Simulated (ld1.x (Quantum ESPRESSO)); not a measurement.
**Ytterbium: generating and testing a PAW potential**

Do these settings give a usable potential? It is generated, then checked for transferability, scattering, ghosts and hardness.

The numbers are computed with ld1.x (Quantum ESPRESSO) 7.5 (PBEsol, scalar-relativistic, spin-unpolarised reference atom).

## (1) The design

Typed settings, in words:

```
element                 : ytterbium (Yb, Z = 70)
type                    : PAW
frozen core             : [Kr] 4d10
valence charge          : 24
reference configuration : 4f14 5s2 5p6 5d0 6s2 6p0
partial waves           : 5s (bound): rcut 1.55, rcutus 2.05 bohr; 6s (bound): rcut 1.55, rcutus 2.05 bohr; 5p (bound): rcut 1.95, rcutus 2.30 bohr; 6p (bound, empty): rcut 1.95, rcutus 2.30 bohr; 5d (bound, empty): rcut 3.05, rcutus 3.35 bohr; 5d channel at 0.35 Ry: rcut 3.05, rcutus 3.35 bohr; 4f (bound): rcut 0.70, rcutus 0.80 bohr; 4f channel at 0.55 Ry: rcut 0.70, rcutus 0.80 bohr
local potential         : all-electron potential smoothed inside 1.60 bohr (lloc = -2)
core correction         : Bessel-smoothed model core inside 0.45 bohr
augmentation charge     : PSQ, inside the norm-conserving radii
```

An earlier all-electron run gives the scale for the radii.

All-electron outer shells of the reference configuration (PBEsol, scalar-relativistic, ld1.x):

```
shell  level (eV)  outermost node (bohr)  outermost maximum (bohr)
   4p     -337.91                   0.26                      0.48
   4d     -177.80                   0.24                      0.49
   5s      -54.97                   0.58                      1.07
   5p      -27.46                   0.62                      1.24
   6s       -3.94                   1.46                      3.28
   4f       -3.06                      –                      0.49
   6p       -1.08                   1.81                      4.66
   5d       -0.68                   0.70                      2.12
```

## (2) Generation

Yb.in

```
 &input
   title='Yb', zed=70., rel=1, dft='PBESOL', iswitch=3,
   config='[Xe] 4f14 5d0 6s2 6p0',
   nld=4, rlderiv=3.65, eminld=-6.0, emaxld=5.0, deld=0.02
 /
 &inputp
   pseudotype=3, lpaw=.true., tm=.true., lloc=-2, rcloc=1.60,
   nlcc=.true., new_core_ps=.true., rcore=0.45,
   which_augfun='PSQ', rmatch_augfun_nc=.true.,
   file_pseudopw='Yb.UPF', file_wfcaegen='ae.wfc', file_wfcncgen='nc.wfc', file_beta='beta', file_chi='chi', file_wfcusgen='us.wfc'
 /
8
5S  1  0   2.00   0.00  1.55  2.05  0.0
6S  2  0   2.00   0.00  1.55  2.05  0.0
5P  2  1   6.00   0.00  1.95  2.30  0.0
6P  3  1   0.00   0.00  1.95  2.30  0.0
5D  3  2   0.00   0.00  3.05  3.35  0.0
5D  3  2   0.00   0.35  3.05  3.35  0.0
4F  4  3  14.00   0.00  0.70  0.80  0.0
4F  4  3   0.00   0.55  0.70  0.80  0.0
 &test
   configts(1)='4f14 5s2 5p6 5d0 6s2 6p0'
 /
```

Run with:

```console
$ ld1.x < Yb.in > Yb.out
```

What the program wrote to Yb.out (without the banner and most projector matrices):

```text
     Program LD1 v.7.5
     --------------------------- All-electron run ----------------------------

     Yb
     scalar relativistic calculation

     atomic number is 70.00
     dft =PBESOL   lsd =0 sic =0 latt =0  beta=0.20 tr2=1.0E-14
     Exchange-correlation= PBESOL
                           (   1   4  10   8   0   0   0)
     mesh =1269 r(mesh) =  99.63413 a.u. xmin = -7.00 dx = 0.01250
     1 Ry =  13.60569312 eV, c = 137.03599908

     n l     nl                  e(Ry)          e(Ha)          e(eV)
     1 0     1S 1( 2.00)     -4499.7418     -2249.8709    -61222.1055
     2 0     2S 1( 2.00)      -762.3879      -381.1940    -10372.8161
     2 1     2P 1( 6.00)      -671.9551      -335.9775     -9142.4144
     3 0     3S 1( 2.00)      -171.8240       -85.9120     -2337.7846
     3 1     3P 1( 6.00)      -144.5695       -72.2848     -1966.9685
     4 0     4S 1( 2.00)       -33.7819       -16.8909      -459.6255
     4 1     4P 1( 6.00)       -24.8361       -12.4180      -337.9119
     3 2     3D 1(10.00)      -111.3884       -55.6942     -1515.5160
     5 0     5S 1( 2.00)        -4.0404        -2.0202       -54.9721
     5 1     5P 1( 6.00)        -2.0182        -1.0091       -27.4595
     4 2     4D 1(10.00)       -13.0682        -6.5341      -177.8024
     4 3     4F 1(14.00)        -0.2249        -0.1124        -3.0596
     5 2     5D 1( 0.00)        -0.0499        -0.0249        -0.6784
     6 0     6S 1( 2.00)        -0.2893        -0.1447        -3.9362
     6 1     6P 1( 0.00)        -0.0797        -0.0398        -1.0841

     final scf error:  7.7E-15 reached in  34 iterations

     Etot =  -28110.876065 Ry,  -14055.438033 Ha, -382467.953163 eV

     Ekin =   30636.252158 Ry,   15318.126079 Ha,  416827.445300 eV
     Encl =  -69211.796673 Ry,  -34605.898336 Ha, -941674.466021 eV
     Eh   =   11041.470558 Ry,    5520.735279 Ha,  150226.860045 eV
     Exc  =    -576.802109 Ry,    -288.401054 Ha,   -7847.792487 eV

     normalization and overlap integrals

     s(1S/1S) =  1.000000  <r> =   0.0197  <r2> =    0.0005  r(max) =   0.0123
     s(2S/2S) =  1.000000  <r> =   0.0833  <r2> =    0.0082  r(max) =   0.0708
     s(2P/2P) =  1.000000  <r> =   0.0742  <r2> =    0.0067  r(max) =   0.0572
     s(3S/3S) =  1.000000  <r> =   0.2168  <r2> =    0.0537  r(max) =   0.1997
     s(3P/3P) =  1.000000  <r> =   0.2163  <r2> =    0.0542  r(max) =   0.1972
     s(4S/4S) =  1.000000  <r> =   0.4880  <r2> =    0.2689  r(max) =   0.4557
     s(4P/4P) =  1.000000  <r> =   0.5184  <r2> =    0.3059  r(max) =   0.4790
     s(3D/3D) =  1.000000  <r> =   0.1961  <r2> =    0.0451  r(max) =   0.1595
     s(5S/5S) =  1.000000  <r> =   1.2080  <r2> =    1.6462  r(max) =   1.0661
     s(5P/5P) =  1.000000  <r> =   1.4507  <r2> =    2.4070  r(max) =   1.2386
     s(4D/4D) =  1.000000  <r> =   0.5602  <r2> =    0.3646  r(max) =   0.4912
     s(4F/4F) =  1.000001  <r> =   0.7912  <r2> =    0.8859  r(max) =   0.4851
     s(5D/5D) =  1.000000  <r> =   3.8321  <r2> =   19.6663  r(max) =   2.1202
     s(6S/6S) =  1.000000  <r> =   3.9084  <r2> =   17.4593  r(max) =   3.2838
     s(6P/6P) =  1.000000  <r> =   5.7870  <r2> =   39.0182  r(max) =   4.6600

     ------------------------ End of All-electron run ------------------------

     --------------------- Generating PAW atomic setup --------------------

      Generating local potential from pseudized AE potential:
      Matching radius rcloc =   1.6000
      Enforcing V''(0)=0 (lloc=-2)

      Local pseudo, rcloc= 1.610 Estimated cut-off energy=    12.30 Ry

      Computing core charge for nlcc:

       r > 0.45 : true rho core
      Core charge pseudized with two Bessel functions
      Integrated core pseudo-charge :  21.03
      Wfc-us  5S rcutus= 2.068  Estimated cut-off energy=    13.05 Ry
      Wfc-us  6S rcutus= 2.068  Estimated cut-off energy=    26.48 Ry
      Wfc-us  5P rcutus= 2.285  Estimated cut-off energy=    16.26 Ry
      Wfc-us  6P rcutus= 2.285  Estimated cut-off energy=    29.93 Ry
      Wfc-us  5D rcutus= 3.325  Estimated cut-off energy=    10.20 Ry
      Wfc-us  5D rcutus= 3.325  Estimated cut-off energy=    13.34 Ry
      Wfc-us  4F rcutus= 0.800  Estimated cut-off energy=   244.32 Ry
      Wfc-us  4F rcutus= 0.800  Estimated cut-off energy=   248.04 Ry

     Required augmentation: PSQ   radius:    3.350000

     Q pseudized with Bessel functions
     Expected ecutrho=    1319.7939 due to l1=  3   l2=  3

     Estimated PAW energy =-1002.748477 Ryd

     The PAW screened D coefficients
     2.81120     2.00152     0.00000     0.00000     0.00000     0.00000
     0.00000     0.00000
     2.00152     0.84880     0.00000     0.00000     0.00000     0.00000
     0.00000     0.00000
     0.00000     0.00000    -0.20340     0.29988     0.00000     0.00000
     0.00000     0.00000
     0.00000     0.00000     0.29988     0.05792     0.00000     0.00000
     0.00000     0.00000
     0.00000     0.00000     0.00000     0.00000    -0.04949    -0.01624
     0.00000     0.00000
     0.00000     0.00000     0.00000     0.00000    -0.01624     0.00988
     0.00000     0.00000
     0.00000     0.00000     0.00000     0.00000     0.00000     0.00000
   -17.11111   -10.49977
     0.00000     0.00000     0.00000     0.00000     0.00000     0.00000
   -10.49977    -6.46353

     The PAW descreened D coefficients (US)
    -1.67463    -0.75694     0.00000     0.00000     0.00000     0.00000
     0.00000     0.00000
    -0.75694    -4.10601     0.00000     0.00000     0.00000     0.00000
     0.00000     0.00000
     0.00000     0.00000    -2.91082    -0.31536     0.00000     0.00000
     0.00000     0.00000
     0.00000     0.00000    -0.31536    -0.63453     0.00000     0.00000
     0.00000     0.00000
     0.00000     0.00000     0.00000     0.00000     1.26928     1.43002
     0.00000     0.00000
     0.00000     0.00000     0.00000     0.00000     1.43002     0.91294
     0.00000     0.00000
     0.00000     0.00000     0.00000     0.00000     0.00000     0.00000
   -14.41211    -8.51027
     0.00000     0.00000     0.00000     0.00000     0.00000     0.00000
    -8.51027    -4.77607

     ------------------- End of pseudopotential generation -------------------

     [... the all-electron block is printed once more ...]


     Computing logarithmic derivative in   3.65200
     Computing logarithmic derivative in   3.65200
     Computing the partial wave expansion
     R is outside the sphere for l=    0 j= 0.00
     R is outside the sphere for l=    0 j= 0.00
     R is outside the sphere for l=    1 j= 0.00
     R is outside the sphere for l=    1 j= 0.00
     R is outside the sphere for l=    2 j= 0.00
     R is outside the sphere for l=    2 j= 0.00
     R is outside the sphere for l=    3 j= 0.00
     R is outside the sphere for l=    3 j= 0.00

     ---------------------- Testing the pseudopotential ----------------------

     Yb
     scalar relativistic calculation

     atomic number is 70.00   valence charge is 24.00
     dft = SLA  PW   PSX  PSC   lsd =0 sic =0 latt =0  beta=0.20 tr2=1.0E-14
     mesh =1269 r(mesh) =  99.63413 xmin = -7.00 dx = 0.01250

     n l     nl             e AE (Ry)        e PS (Ry)    De AE-PS (Ry)
     4 3     4F   1(14.00)       -0.22488       -0.22507        0.00019
     1 0     5S   1( 2.00)       -4.04038       -4.04057        0.00020
     2 1     5P   1( 6.00)       -2.01824       -2.01844        0.00020
     3 2     5D   1( 0.00)       -0.04986       -0.04991        0.00005
     2 0     6S   1( 2.00)       -0.28930       -0.28943        0.00013
     3 1     6P   1( 0.00)       -0.07968       -0.07971        0.00003

     eps = 9.9E-15  iter = 14

     Etot =  -28110.876065 Ry,  -14055.438033 Ha, -382467.953163 eV
     Etotps = -1002.748523 Ry,    -501.374262 Ha,  -13643.088690 eV

     Ekin =     893.025246 Ry,     446.512623 Ha,   12150.227448 eV
     Encl =   -1798.721948 Ry,    -899.360974 Ha,  -24472.858838 eV
     Ehrt =     479.749789 Ry,     239.874894 Ha,    6527.328400 eV
     Ecxc =    -576.801610 Ry,    -288.400805 Ha,   -7847.785699 eV
     (Ecc =     -74.673794 Ry,     -37.336897 Ha,   -1015.988729 eV)

     ---------------------- End of pseudopotential test ----------------------
```

Wall time 2.5 s (1 thread of Neoverse-V2, shared host). This counts the later configuration tests of the new file too.

Partial waves on a coarse radial grid (AE all-electron, PS pseudo):

```csv
r (bohr),6p AE,6p PS
0.168,-0.0635,-0.0246
0.335,0.0773,-0.0904
0.503,0.0684,-0.1778
0.670,-0.0375,-0.2600
0.838,-0.1262,-0.3143
1.005,-0.1680,-0.3265
1.172,-0.1691,-0.2960
1.340,-0.1421,-0.2324
1.508,-0.0982,-0.1521
1.675,-0.0459,-0.0710
1.842,0.0094,0.0015
2.010,0.0647,0.0635
2.178,0.1176,0.1176
2.345,0.1666,0.1666
2.512,0.2117,0.2117
2.680,0.2528,0.2528
2.848,0.2896,0.2896
3.015,0.3221,0.3221
3.182,0.3506,0.3506
3.350,0.3753,0.3753
3.518,0.3962,0.3962
3.685,0.4135,0.4135
3.852,0.4273,0.4273
4.020,0.4381,0.4381
4.188,0.4459,0.4459
4.355,0.4510,0.4510
```

(Continued in part 2 of 2.)
